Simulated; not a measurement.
# EuP: the cost of one run

Program: an electronic-structure code. Level of theory: DFT PBE, scalar-relativistic, plane waves, PAW. These are calculated values, not measurements.

3 further runs of the same task are left out: 1 that didn't finish, 2 set aside as unsound or not needed.

## Step 1: Starting point

The structure is cubic, space group F-43m (No. 216). The conventional cell has a = 6.496 Å, b = 6.496 Å, c = 6.496 Å, α = 90.00°, β = 90.00°, γ = 90.00°. Around Eu (site symmetry -43m) lie 4 P at 2.81 Å. P (site symmetry -43m) has 4 Eu at 2.81 Å as nearest neighbours.

Coordinates:

```cif
data_structure
_symmetry_space_group_name_H-M 'P 1'
_symmetry_Int_Tables_number 1
_cell_length_a 4.5936
_cell_length_b 4.5936
_cell_length_c 4.5936
_cell_angle_alpha 60.000
_cell_angle_beta 60.000
_cell_angle_gamma 60.000
_cell_volume 68.54
loop_
_atom_site_label
_atom_site_type_symbol
_atom_site_fract_x
_atom_site_fract_y
_atom_site_fract_z
_atom_site_occupancy
Eu1 Eu 0.00000 0.00000 0.00000 1
P1 P 0.25000 0.25000 0.25000 1
```

An earlier run at PBE left this cell at 34.269 Å³/atom and 0.00 GPa (10×10×10 mesh).

Volume factors to run: 0.980, 1.020, 0.960, 1.040, 1.070, 1.100, 0.945.

## Step 2: At 0.980 of the relaxed volume

Contents of input.yaml:

```yaml
crystal:
  lattice:
    - [0.0, 3.2263389908, 3.2263389908]
    - [3.2263389908, 0.0, 3.2263389908]
    - [3.2263389908, 3.2263389908, 0.0]
  atoms:
    - { symbol: Eu, position: [0.0, 0.0, 0.0], spin: 7.04 }
    - { symbol: P, position: [0.25, 0.25, 0.25] }
basis:
  ecutwfc: 420
  ecutrho_ratio: 4
kpoints:
  mp_grid: { grid: [10, 10, 10] }
hamiltonian:
  xc: pbe
scf:
  occupations: { method: gaussian, width: 0.05 }
output:
  forces: true
  stress: true
  eigenvalues: true
  populations: true
magnetization:
  spin_polarized: true
```

Launch:

```
$ dft run input.yaml --threads 2 --pin off --max-ram 2662MiB --backend cpu --events-out ev --progress --plain --runs-dir out
```

What time and memory should one allow on 2 threads of AMD EPYC 9R45 (Zen 5), shared host?

About 3.1 s, with a peak of 0.53 GiB.
